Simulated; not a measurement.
# SbSe3N: from a guess to a relaxed structure, part 2 of 3

Aim: relax a trial structure of SbSe3N and see where it ends.

DFT PBE, scalar-relativistic, plane waves, PAW. The steps go on from the part before.

### Step 3. Rough relaxation on the coarse mesh

Contents of input.yaml:

```yaml
crystal:
  lattice:
    - [4.57823108, 0.0, 0.0]
    - [0.0, 4.57823108, 0.0]
    - [0.0, 0.0, 6.53061234]
  atoms:
    - { symbol: Sb, position: [0.0, 0.0, 0.41911722] }
    - { symbol: Se, position: [0.0, 0.5, 0.59783304] }
    - { symbol: Se, position: [0.5, 0.0, 0.59783304] }
    - { symbol: Se, position: [0.5, 0.5, 0.78993128] }
    - { symbol: "N", position: [0.0, 0.0, 0.76929104] }
basis:
  ecutwfc: 420
kpoints:
  mp_grid: { grid: [4, 4, 4] }
hamiltonian:
  xc: pbe
scf:
  occupations: { method: gaussian, width: 0.1 }
  lower_state_search: "off"
output:
  forces: true
  stress: true
  eigenvalues: true
relax:
  adjacent_minimum: "off"
  f_tol: 0.04
  max_steps: 70
  cell: { stress_tol: 0.4 }
```

Run with:

```
$ dft run input.yaml --threads 1 --pin off --max-ram 2560MiB --backend cpu --events-out ev --progress --plain --runs-dir out
```

The log of the run:

```text
Warning: RAYON_NUM_THREADS=1 ignored (pool sized by the plan → 1); use --threads N
Engine: dft, aarch64-unknown-linux-gnu
Pseudopotentials: kind: paw
Pseudopotential: Sb, paw, valence charge 15, recommended cutoff 420 eV (normal), Sb.paw
Pseudopotential: Se, paw, valence charge 16, recommended cutoff 420 eV (normal), Se.paw
Pseudopotential: N, paw, valence charge 5, recommended cutoff 420 eV (normal), N.paw
Functional definition: PBE
  parameter kappa = 0.804
  parameter beta = 0.06672455060314922
  exchange = pbe_x(kappa = kappa, mu = beta*pi^2/3)
  correlation = pbe_c(beta = beta)
Crystal: 5 atoms, lattice volume = 136.883 Å³
Basis set: ecut = 420 eV, 2709 PW (Γ), exchange–correlation on 64×64×90 points (8 copies of the dense FFT grid, shifted against one another)
Bands: 41, of which v1, the nominal top of the filled ones, is band 34 counted from 1 (33 counted from 0)
Symmetry: 8 space group operations
Space group: P4mm (ITA 99), of the structure as read, at distance tolerance 5.2e-5 Å
k-points: 18 of 64 (time reversal used)
Non-local potential: Sb, projectors of the file, l = 0: 2, l = 1: 2, l = 2: 2, l = 3: 2
Non-local potential: Se, projectors of the file, l = 0: 2, l = 1: 2, l = 2: 3, l = 3: 1
Non-local potential: N, projectors of the file, l = 0: 2, l = 1: 2, l = 2: 1
PAW form: soft (Blöchl's): semilocal exchange-correlation on the pseudo side does not see the compensation charge
PAW one-centre angular grid: Sb, 590 points (default); XC on 64 Gauss nodes
PAW one-centre angular grid: Se, 590 points (default); XC on 64 Gauss nodes
PAW one-centre angular grid: N, 110 points (default); XC on 64 Gauss nodes
Initial density: superposition of atomic densities (neutral atoms: chi_scale 0, normalization atom), corrected by the library's trained network
Initial wavefunctions: pseudopotential atomic-orbital guess
Functional: x = pbe(κ = 0.804, μ = 0.2195149727645171), c = pbe(β = 0.06672455060314922)
SCF iter   1: F=—  HF=-23269.573949 eV  |F-HF|=—  |Δ(HF+E_count)|=         —  Δρ=1.21e-2  dr2=2.18e-1  ethr=1.77e-3  ⟨swp⟩=7.1  Hψ=2996  notcnv=0
preconditioner: auto → LDOS  [metal: Δε(μ)=0.004 eV  Ē_g=9.511 eV  σ=0.100 eV  W_gap=0.02  n_scr=36 (ndim 8)  ℏωp=16.8 eV  f_vac=0.295  D(μ)=4.52/eV (n_scr^D=36)  β→1.0]
SCF iter   2: F=—  HF=-23269.547815 eV  |F-HF|=—  |Δ(HF+E_count)|=   2.61e-2  Δρ=4.78e-3  dr2=4.06e-2  ethr=3.21e-4  ⟨swp⟩=2.0  Hψ=1045  notcnv=0  defer=15
SCF iter   3: F=—  HF=-23269.545887 eV  |F-HF|=—  |Δ(HF+E_count)|=   1.93e-3  Δρ=2.15e-3  dr2=9.49e-3  ethr=5.98e-5  ⟨swp⟩=2.0  Hψ=1130  notcnv=0  defer=15
SCF iter   4: F=—  HF=-23269.544223 eV  |F-HF|=—  |Δ(HF+E_count)|=   1.66e-3  Δρ=5.70e-4  dr2=6.87e-4  ethr=1.40e-5  ⟨swp⟩=2.0  Hψ=1075  notcnv=0  defer=15
SCF iter   5: F=—  HF=-23269.544181 eV  |F-HF|=—  |Δ(HF+E_count)|=   4.26e-5  Δρ=2.04e-4  dr2=1.22e-4  ethr=1.01e-6  ⟨swp⟩=2.0  Hψ=1073  notcnv=0  defer=15
SCF iter   6: F=—  HF=-23269.544172 eV  |F-HF|=—  |Δ(HF+E_count)|=   8.23e-6  Δρ=8.53e-5  dr2=2.78e-5  ethr=1.80e-7  ⟨swp⟩=2.0  Hψ=1062  notcnv=0  defer=15
SCF iter   7: F=—  HF=-23269.544088 eV  |F-HF|=—  |Δ(HF+E_count)|=   8.43e-5  Δρ=3.53e-5  dr2=2.32e-6  ethr=4.08e-8  ⟨swp⟩=2.0  Hψ=861  notcnv=0  defer=15
SCF iter   8: F=—  HF=-23269.544089 eV  |F-HF|=—  |Δ(HF+E_count)|=   5.15e-7  Δρ=8.08e-6  dr2=1.33e-7  ethr=3.42e-9  ⟨swp⟩=2.2  Hψ=919  notcnv=0  defer=15
SCF iter   9: F=-23269.544089 eV  HF=-23269.544089 eV  |F-HF|=6.44e-10  |Δ(HF+E_count)|=   3.60e-8  Δρ=2.11e-6  dr2=6.90e-9  ethr=1.47e-10  ⟨swp⟩=8.5  Hψ=3030  notcnv=0
SCF 1 converged in 9 iterations: F = -23269.544089 eV  dr2 = 6.90e-9
relax step   1: F+E_penalty+E_count = -23269.54408874 eV  Δ(F+E_penalty+E_count) = +0.000e0 eV  max|allowed force component| = 2.243e0 eV/Å  Δτ_max = 0.0000 Å  P = +9.724 GPa  Ω = 136.883 Å³  (9 SCF iters, dr2 threshold 1.00e-7 eV, accepted)
Crystal: 5 atoms, lattice volume = 149.472 Å³
Basis set: ecut = 420 eV, 2905 PW (Γ), exchange–correlation on 64×64×90 points (8 copies of the dense FFT grid, shifted against one another)
Initial density: handed on by an earlier stage of this run
Initial wavefunctions: those handed on with the density
iter 1 solved again at ethr=2.41e-4 eV; its pass at ethr=3.10e-3 eV (dr2=1.64e-1 eV) is discarded
SCF iter   1: F=—  HF=-23271.345623 eV  |F-HF|=—  |Δ(HF+E_count)|=         —  Δρ=1.27e-2  dr2=1.64e-1  ethr=2.41e-4  ⟨swp⟩=1.8  Hψ=4209  notcnv=0
preconditioner: auto → LDOS  [insulator: Δε(μ)=0.101 eV  Ē_g=9.202 eV  σ=0.100 eV  W_gap=0.51  n_scr=36 (ndim 8)  ℏωp=16.1 eV  f_vac=0.312  D(μ)=1.56/eV (n_scr^D=6)  ε∞_Penn≈4.1  β→1.0]
SCF iter   2: F=—  HF=-23271.331031 eV  |F-HF|=—  |Δ(HF+E_count)|=   1.46e-2  Δρ=5.37e-3  dr2=6.67e-2  ethr=2.41e-4  ⟨swp⟩=2.8  Hψ=1271  notcnv=0
SCF iter   3: F=—  HF=-23271.313791 eV  |F-HF|=—  |Δ(HF+E_count)|=   1.72e-2  Δρ=1.72e-3  dr2=7.69e-3  ethr=9.81e-5  ⟨swp⟩=2.4  Hψ=1433  notcnv=0
SCF iter   4: F=—  HF=-23271.312192 eV  |F-HF|=—  |Δ(HF+E_count)|=   1.60e-3  Δρ=4.05e-4  dr2=4.21e-4  ethr=1.13e-5  ⟨swp⟩=2.0  Hψ=1326  notcnv=0
SCF iter   5: F=—  HF=-23271.311929 eV  |F-HF|=—  |Δ(HF+E_count)|=   2.63e-4  Δρ=1.28e-4  dr2=3.90e-5  ethr=6.19e-7  ⟨swp⟩=2.0  Hψ=1097  notcnv=0
SCF iter   6: F=—  HF=-23271.311936 eV  |F-HF|=—  |Δ(HF+E_count)|=   6.93e-6  Δρ=5.01e-5  dr2=5.20e-6  ethr=5.73e-8  ⟨swp⟩=2.0  Hψ=1039  notcnv=0
SCF iter   7: F=-23271.311936 eV  HF=-23271.311936 eV  |F-HF|=1.01e-7  |Δ(HF+E_count)|=   1.04e-7  Δρ=1.02e-5  dr2=2.54e-7  ethr=7.35e-10  ⟨swp⟩=5.7  Hψ=3728  notcnv=0
SCF 2 converged in 7 iterations: F = -23271.311936 eV  dr2 = 2.54e-7
relax step   2: F+E_penalty+E_count = -23271.31193616 eV  Δ(F+E_penalty+E_count) = -1.768e0 eV  max|allowed force component| = 1.230e0 eV/Å  Δτ_max = 0.1746 Å  P = +2.316 GPa  Ω = 149.472 Å³  energy of the carried Pulay correction = -6.145e-3 eV  (7 SCF iters, dr2 threshold 5.00e-7 eV, accepted)
Crystal: 5 atoms, lattice volume = 161.239 Å³
Basis set: ecut = 420 eV, 3161 PW (Γ), exchange–correlation on 64×64×90 points (8 copies of the dense FFT grid, shifted against one another)
iter 1 solved again at ethr=4.92e-4 eV; its pass at ethr=3.10e-3 eV (dr2=3.35e-1 eV) is discarded
SCF iter   1: F=—  HF=-23271.698175 eV  |F-HF|=—  |Δ(HF+E_count)|=         —  Δρ=1.07e-2  dr2=3.33e-1  ethr=4.92e-4  ⟨swp⟩=1.0  Hψ=4181  notcnv=0
preconditioner: auto → LDOS  [metal: Δε(μ)=0.055 eV  Ē_g=9.212 eV  σ=0.100 eV  W_gap=0.30  n_scr=36 (ndim 8)  ℏωp=15.5 eV  f_vac=0.344  D(μ)=4.82/eV (n_scr^D=36)  β→1.0]
SCF iter   2: F=—  HF=-23271.645663 eV  |F-HF|=—  |Δ(HF+E_count)|=   5.25e-2  Δρ=5.11e-3  dr2=5.15e-2  ethr=4.90e-4  ⟨swp⟩=3.0  Hψ=1350  notcnv=0
SCF iter   3: F=—  HF=-23271.634433 eV  |F-HF|=—  |Δ(HF+E_count)|=   1.12e-2  Δρ=1.87e-3  dr2=1.84e-2  ethr=7.58e-5  ⟨swp⟩=2.8  Hψ=1549  notcnv=0  defer=17
SCF iter   4: F=—  HF=-23271.631663 eV  |F-HF|=—  |Δ(HF+E_count)|=   2.77e-3  Δρ=9.11e-4  dr2=2.42e-3  ethr=2.70e-5  ⟨swp⟩=2.2  Hψ=924  notcnv=0  defer=17
SCF iter   5: F=—  HF=-23271.631228 eV  |F-HF|=—  |Δ(HF+E_count)|=   4.35e-4  Δρ=4.35e-4  dr2=5.78e-4  ethr=3.56e-6  ⟨swp⟩=2.2  Hψ=1242  notcnv=0  defer=17
SCF iter   6: F=—  HF=-23271.631130 eV  |F-HF|=—  |Δ(HF+E_count)|=   9.77e-5  Δρ=1.67e-4  dr2=6.18e-5  ethr=8.51e-7  ⟨swp⟩=2.0  Hψ=1194  notcnv=0  defer=17
SCF iter   7: F=—  HF=-23271.630969 eV  |F-HF|=—  |Δ(HF+E_count)|=   1.61e-4  Δρ=6.91e-5  dr2=1.01e-5  ethr=9.09e-8  ⟨swp⟩=2.0  Hψ=1274  notcnv=0  defer=17
SCF iter   8: F=—  HF=-23271.630968 eV  |F-HF|=—  |Δ(HF+E_count)|=   8.98e-7  Δρ=2.88e-5  dr2=1.84e-6  ethr=1.49e-8  ⟨swp⟩=2.0  Hψ=1337  notcnv=0  defer=17
SCF iter   9: F=—  HF=-23271.630968 eV  |F-HF|=—  |Δ(HF+E_count)|=   4.43e-8  Δρ=1.48e-5  dr2=5.87e-7  ethr=7.35e-10  ⟨swp⟩=9.6  Hψ=3629  notcnv=0
SCF iter  10: F=-23271.630968 eV  HF=-23271.630968 eV  |F-HF|=8.81e-8  |Δ(HF+E_count)|=   8.27e-8  Δρ=5.99e-6  dr2=9.98e-8  ethr=7.35e-10  ⟨swp⟩=4.4  Hψ=2571  notcnv=0
SCF 3 converged in 10 iterations: F = -23271.630968 eV  dr2 = 9.98e-8
relax step   3: F+E_penalty+E_count = -23271.63096789 eV  Δ(F+E_penalty+E_count) = -3.190e-1 eV  max|allowed force component| = 1.148e0 eV/Å  Δτ_max = 0.1946 Å  P = +1.583 GPa  Ω = 161.239 Å³  energy of the carried Pulay correction = -1.142e-2 eV  (10 SCF iters, dr2 threshold 5.00e-7 eV, accepted)
[... from here on, the SCF cycles and remarks between the steps are left out ...]
relax step   4: F+E_penalty+E_count = -23271.67924254 eV  Δ(F+E_penalty+E_count) = -4.827e-2 eV  max|allowed force component| = 1.194e-1 eV/Å  Δτ_max = 0.0650 Å  P = +0.187 GPa  Ω = 161.386 Å³  energy of the carried Pulay correction = -1.148e-2 eV  (7 SCF iters, dr2 threshold 5.00e-7 eV, accepted)
relax step   5: F+E_penalty+E_count = -23271.69872306 eV  Δ(F+E_penalty+E_count) = -1.948e-2 eV  max|allowed force component| = 4.111e-2 eV/Å  Δτ_max = 0.0504 Å  P = +0.049 GPa  Ω = 155.889 Å³  energy of the carried Pulay correction = -9.074e-3 eV  (7 SCF iters, dr2 threshold 5.00e-7 eV, accepted)
relax step   6: F+E_penalty+E_count = -23271.72465650 eV  Δ(F+E_penalty+E_count) = -2.593e-2 eV  max|allowed force component| = 1.998e-1 eV/Å  Δτ_max = 0.0687 Å  P = +0.140 GPa  Ω = 148.468 Å³  energy of the carried Pulay correction = -5.674e-3 eV  (8 SCF iters, dr2 threshold 1.06e-7 eV, accepted)
relax step   7: F+E_penalty+E_count = -23271.75212969 eV  Δ(F+E_penalty+E_count) = -2.747e-2 eV  max|allowed force component| = 3.702e-1 eV/Å  Δτ_max = 0.0772 Å  P = +0.359 GPa  Ω = 141.122 Å³  energy of the carried Pulay correction = -2.131e-3 eV  (8 SCF iters, dr2 threshold 5.00e-7 eV, accepted)
relax step   8: F+E_penalty+E_count = -23271.78073074 eV  Δ(F+E_penalty+E_count) = -2.860e-2 eV  max|allowed force component| = 4.775e-1 eV/Å  Δτ_max = 0.0953 Å  P = +0.566 GPa  Ω = 134.228 Å³  energy of the carried Pulay correction = +1.369e-3 eV  (8 SCF iters, dr2 threshold 5.00e-7 eV, accepted)
relax step   9: F+E_penalty+E_count = -23271.78994032 eV  Δ(F+E_penalty+E_count) = -9.210e-3 eV  max|allowed force component| = 4.734e-1 eV/Å  Δτ_max = 0.1297 Å  P = +0.490 GPa  Ω = 127.968 Å³  energy of the carried Pulay correction = +4.704e-3 eV  (7 SCF iters, dr2 threshold 5.00e-7 eV, accepted)
relax step  10: F+E_penalty+E_count = -23271.69515819 eV  Δ(F+E_penalty+E_count) = +9.478e-2 eV  max|allowed force component| = 7.753e-1 eV/Å  Δτ_max = 0.1954 Å  P = -2.939 GPa  Ω = 135.085 Å³  energy of the carried Pulay correction = +9.238e-4 eV  (8 SCF iters, dr2 threshold 5.00e-7 eV, rejected (line search))
relax step  11: F+E_penalty+E_count = -23271.79181617 eV  Δ(F+E_penalty+E_count) = -1.876e-3 eV  max|allowed force component| = 4.061e-1 eV/Å  Δτ_max = 0.0591 Å  P = -0.324 GPa  Ω = 129.416 Å³  energy of the carried Pulay correction = +3.919e-3 eV  (10 SCF iters, accepted)
relax step  12: F+E_penalty+E_count = -23271.80219267 eV  Δ(F+E_penalty+E_count) = -1.038e-2 eV  max|allowed force component| = 2.622e-2 eV/Å  Δτ_max = 0.0757 Å  P = -0.168 GPa  Ω = 130.141 Å³  energy of the carried Pulay correction = +3.528e-3 eV  (7 SCF iters, dr2 threshold 5.00e-7 eV, accepted)
Basis set: ecut = 420 eV, 2537 PW (Γ), exchange–correlation on 72×72×72 points (8 copies of the dense FFT grid, shifted against one another)
Initial wavefunctions: pseudopotential atomic-orbital guess (no wavefunctions were taken with the density)
iter 1 solved again at ethr=3.36e-7 eV; its pass at ethr=3.10e-3 eV (dr2=2.29e-4 eV) is discarded
SCF iter   1: F=—  HF=-23271.811735 eV  |F-HF|=—  |Δ(HF+E_count)|=         —  Δρ=1.18e-3  dr2=2.72e-4  ethr=3.36e-7  ⟨swp⟩=2.6  Hψ=4452  notcnv=0
preconditioner: auto → LDOS  [insulator: Δε(μ)=0.209 eV  Ē_g=9.121 eV  σ=0.100 eV  W_gap=0.67  n_scr=26 (ndim 8)  ℏωp=17.2 eV  f_vac=0.181  D(μ)=2.48/eV (n_scr^D=18)  ε∞_Penn≈4.6  β→1.0]
SCF iter   2: F=—  HF=-23271.824340 eV  |F-HF|=—  |Δ(HF+E_count)|=   1.26e-2  Δρ=2.98e-4  dr2=1.34e-4  ethr=3.36e-7  ⟨swp⟩=2.0  Hψ=998  notcnv=0
SCF iter   3: F=—  HF=-23271.824292 eV  |F-HF|=—  |Δ(HF+E_count)|=   4.83e-5  Δρ=5.92e-5  dr2=7.28e-7  ethr=1.97e-7  ⟨swp⟩=2.1  Hψ=900  notcnv=0
SCF iter   4: F=—  HF=-23271.824270 eV  |F-HF|=—  |Δ(HF+E_count)|=   2.20e-5  Δρ=7.51e-6  dr2=1.15e-7  ethr=1.07e-9  ⟨swp⟩=2.0  Hψ=1358  notcnv=0
SCF iter   5: F=—  HF=-23271.824270 eV  |F-HF|=—  |Δ(HF+E_count)|=   1.13e-8  Δρ=3.37e-6  dr2=2.21e-8  ethr=1.69e-10  ⟨swp⟩=2.0  Hψ=1355  notcnv=0
SCF iter   6: F=-23271.824270 eV  HF=-23271.824270 eV  |F-HF|=2.18e-11  |Δ(HF+E_count)|=   2.64e-9  Δρ=6.85e-7  dr2=7.52e-10  ethr=4.71e-12  ⟨swp⟩=3.3  Hψ=3213  notcnv=0
SCF 13 converged in 6 iterations: F = -23271.824270 eV  dr2 = 7.52e-10
relax step  13: F+E_penalty+E_count = -23271.82427007 eV  Δ(F+E_penalty+E_count) = -2.208e-2 eV  max|allowed force component| = 2.388e-2 eV/Å  Δτ_max = 0.0000 Å  P = +0.032 GPa  Ω = 130.141 Å³  stress off target by 5.71e-2 GPa  SCF on the basis re-selected at this cell (its energy is not comparable with the rows above)  (6 SCF iters)
basis re-selected at this cell: Δ(F+E_penalty+E_count) = -2.208e-2 eV, ΔP = +0.200 GPa vs the last step (what re-selecting the basis moved, of the pressure what is left beyond the Pulay correction that the steps carried, after the strain that the cell walked since its last selection, with what the two solves' SCF thresholds leave and, on support functions, any second-order correction that the steps lacked; it is no measure of the basis error at this ecutwfc). The dense FFT grid was sized anew with the basis: this SCF ran on 36×36×36 points, the steps before it on 32×32×45, so part of this shift can come from that change (see relax.cell in the input reference). This SCF's stress stands 5.71e-2 GPa from its target on what of the cell is left free (relax.cell.stress_tol is 4.00e-1 GPa) and its largest allowed force component is 2.39e-2 eV/Å (relax.f_tol is 4.00e-2 eV/Å): within both
SCF converged after 6 iterations
Free energy (F): -23271.824270 eV
Harris-Foulkes:  -23271.824270 eV  (|F-HF|=2.18e-11)
Internal energy: -23271.811849 eV  (E = F + TS)
E sigma→0 (E₀):  -23271.818060 eV
Entropy (-TS):   -0.012421 eV (-2.484 meV/atom)
Fermi energy:    6.875539 eV
--- Per-component energies (eV) ---
  E_band       = -1460.060625
  E_kinetic    = 678.976834
  E_local      = -10551.593164  (includes V_loc(G=0)·N_el)
  E_nonlocal   = -1373.431792
  E_hartree    = 5053.003451
  E_xc         = -506.440918
  E_vxc        = -460.636842  (∫ρ·V_xc dr)
  E_paw        = -10437.117944  (= ΣΔE_a)
  E_vpaw       = 140.617773  (= ΣTr[D̂ρ^β])
  E_aug_tail   = -0.001784  (compensation charges beyond the density's cutoff)
  E_ewald      = -6135.206530
  E_smearing   = -0.012421  (= −TS)
  E_closure    = -0.000000  (closes the sum)
  Σ components = -23271.824270   (vs F -23271.824270, Δ=0.00e0)
--- Forces (eV/Å), atoms counted from 1 ---
  atom   1  Sb     0.00000000     0.00000000    -0.02281512
  atom   2  Se    -0.00000000     0.00000000     0.01913783
  atom   3  Se     0.00000000     0.00000000     0.01913783
  atom   4  Se     0.00000000     0.00000000    -0.02387876
  atom   5  N     -0.00000000     0.00000000     0.00841420
  max |Σ_I F_I| component: 4.02e-6 eV/Å
--- Stress (GPa, compression-positive) ---
        0.057142       0.000000       0.000000
        0.000000       0.057142       0.000000
        0.000000       0.000000      -0.016972
  P = ⅓ Tr σ = 0.0324 GPa (0.324 kbar)
--- Band table (eV; the first three rows and the last of 18) ---
  k-point 0: bands = ["-41.8038", "-41.8027", "-41.8018", "-41.8017", "-41.7113", "-41.7113", "-41.6994", "-41.6994", "-41.6737", "-41.6734", "-41.5073", "-41.5051", "-41.3544", "-41.3544", "-41.3033", "-22.4423", "-22.4413", "-22.3601", "-22.3565", "-22.3565", "-9.1834", "-6.5806", "-5.9932", "-3.7295", "-0.8036", "0.1813", "0.1813", "2.7147", "2.7147", "2.7562", "4.3819", "4.9489", "6.3827", "7.0543", "7.0543", "9.1943", "9.1943", "10.0884", "10.0884", "11.2620", "11.2928"]
  k-point 1: bands = ["-41.8038", "-41.8027", "-41.8018", "-41.8017", "-41.7113", "-41.7113", "-41.6994", "-41.6994", "-41.6737", "-41.6734", "-41.5073", "-41.5051", "-41.3544", "-41.3544", "-41.3033", "-22.4423", "-22.4413", "-22.3591", "-22.3567", "-22.3567", "-9.1481", "-6.5593", "-5.9846", "-3.8198", "-1.3111", "0.2349", "0.2349", "2.7459", "2.7459", "3.8792", "4.2418", "4.7692", "6.4452", "6.6184", "6.6184", "9.0673", "9.0673", "10.4571", "10.4571", "11.3736", "11.3814"]
  k-point 2: bands = ["-41.8038", "-41.8027", "-41.8018", "-41.8017", "-41.7113", "-41.7113", "-41.6994", "-41.6994", "-41.6737", "-41.6734", "-41.5073", "-41.5051", "-41.3544", "-41.3544", "-41.3033", "-22.4423", "-22.4413", "-22.3581", "-22.3568", "-22.3568", "-9.1117", "-6.5364", "-5.9760", "-3.9240", "-1.6555", "0.2907", "0.2907", "2.7793", "2.7793", "3.8326", "4.6040", "5.6390", "6.2480", "6.2480", "6.3155", "8.9958", "8.9958", "10.1020", "10.6638", "10.6638", "11.4995"]
  k-point 17: bands = ["-41.8026", "-41.8026", "-41.8014", "-41.8014", "-41.7123", "-41.7118", "-41.6996", "-41.6993", "-41.6734", "-41.6734", "-41.5075", "-41.5064", "-41.3540", "-41.3540", "-41.3033", "-22.4425", "-22.4397", "-22.3578", "-22.3572", "-22.3572", "-7.4560", "-6.7687", "-6.7687", "-6.6628", "-2.0134", "2.5984", "2.5984", "3.0790", "4.7073", "5.1207", "5.1207", "5.2554", "5.5613", "5.7890", "6.2383", "6.2383", "7.2807", "9.4687", "9.4687", "10.8626", "12.7701"]
--- Relaxed structure (12 steps of the walk, 11 accepted, 1 SCFs on fresh bases) ---
  F+E_penalty+E_count = -23271.82427007 eV   max|allowed force component| = 2.388e-2 eV/Å   (the final SCF, on the basis selected at the relaxed cell)
  cell:  # Å, volume = 130.1415 Å³
    - [5.091980427261966, -1.705140123175061e-33, -1.6307088197779032e-16]
    - [-3.202167721755354e-33, 5.091980427261966, -9.073056552824133e-33]
    - [-2.326122678235021e-16, -1.2942250849730186e-32, 5.019290677398667]
  atoms:
    - { symbol: Sb, position: [-1.8454314875259902e-17, -4.669450276568024e-34, 0.3525296061012835] }
    - { symbol: Se, position: [1.1206754236809273e-17, 0.5, 0.6382697091054387] }
    - { symbol: Se, position: [0.5, -2.9867654922191856e-34, 0.6382697091054387] }
    - { symbol: Se, position: [0.5, 0.5, 0.7773011465506977] }
    - { symbol: N, position: [-4.588360101665932e-19, -6.352135060916866e-34, 0.7676354491371412] }
```

Run time: 4.6 min. Hardware: 1 thread of Arm Neoverse N1, shared host; peak memory 0.43 GiB.

The steps of the relaxation:

```
step  energy from step 1 (eV/cell)  largest force component (eV/Å)  pressure (GPa)  volume (Å³)
   1                        0.0000                          2.2430            9.72       136.88
   2                       -1.7678                          1.2300            2.32       149.47
   3                       -2.0869                          1.1478            1.58       161.24
   4                       -2.1352                          0.1194            0.19       161.39
   5                       -2.1546                          0.0411            0.05       155.89
   6                       -2.1806                          0.1998            0.14       148.47
   7                       -2.2080                          0.3702            0.36       141.12
   8                       -2.2366                          0.4775            0.57       134.23
   9                       -2.2459                          0.4734            0.49       127.97
  10                       -2.1511                          0.7753           -2.94       135.09
  11                       -2.2477                          0.4061           -0.32       129.42
  12                       -2.2581                          0.0262           -0.17       130.14
  13                       -2.2802                          0.0239            0.03       130.14
```

Step 1 is the start. Step 13 repeats the geometry before it on a plane-wave basis chosen anew for that cell, so its energy need not be comparable with the rows above. Step 10 was tried and not accepted.

|  | before | after | change |
| --- | --- | --- | --- |
| a (Å) | 4.578 | 5.092 | +11.2 % |
| b (Å) | 4.578 | 5.092 | +11.2 % |
| c (Å) | 6.531 | 5.019 | -23.1 % |
| volume (Å³/atom) | 27.38 | 26.03 | -4.9 % |
| shortest distance (Å) | 2.287 | 2.084 | -8.9 % |
| space group (0.01 Å) | P4mm | P4mm | same |

Forces and stress were held to the start's 8 operations: a distortion of lower symmetry was not tested.

[end of part 2 of 3]
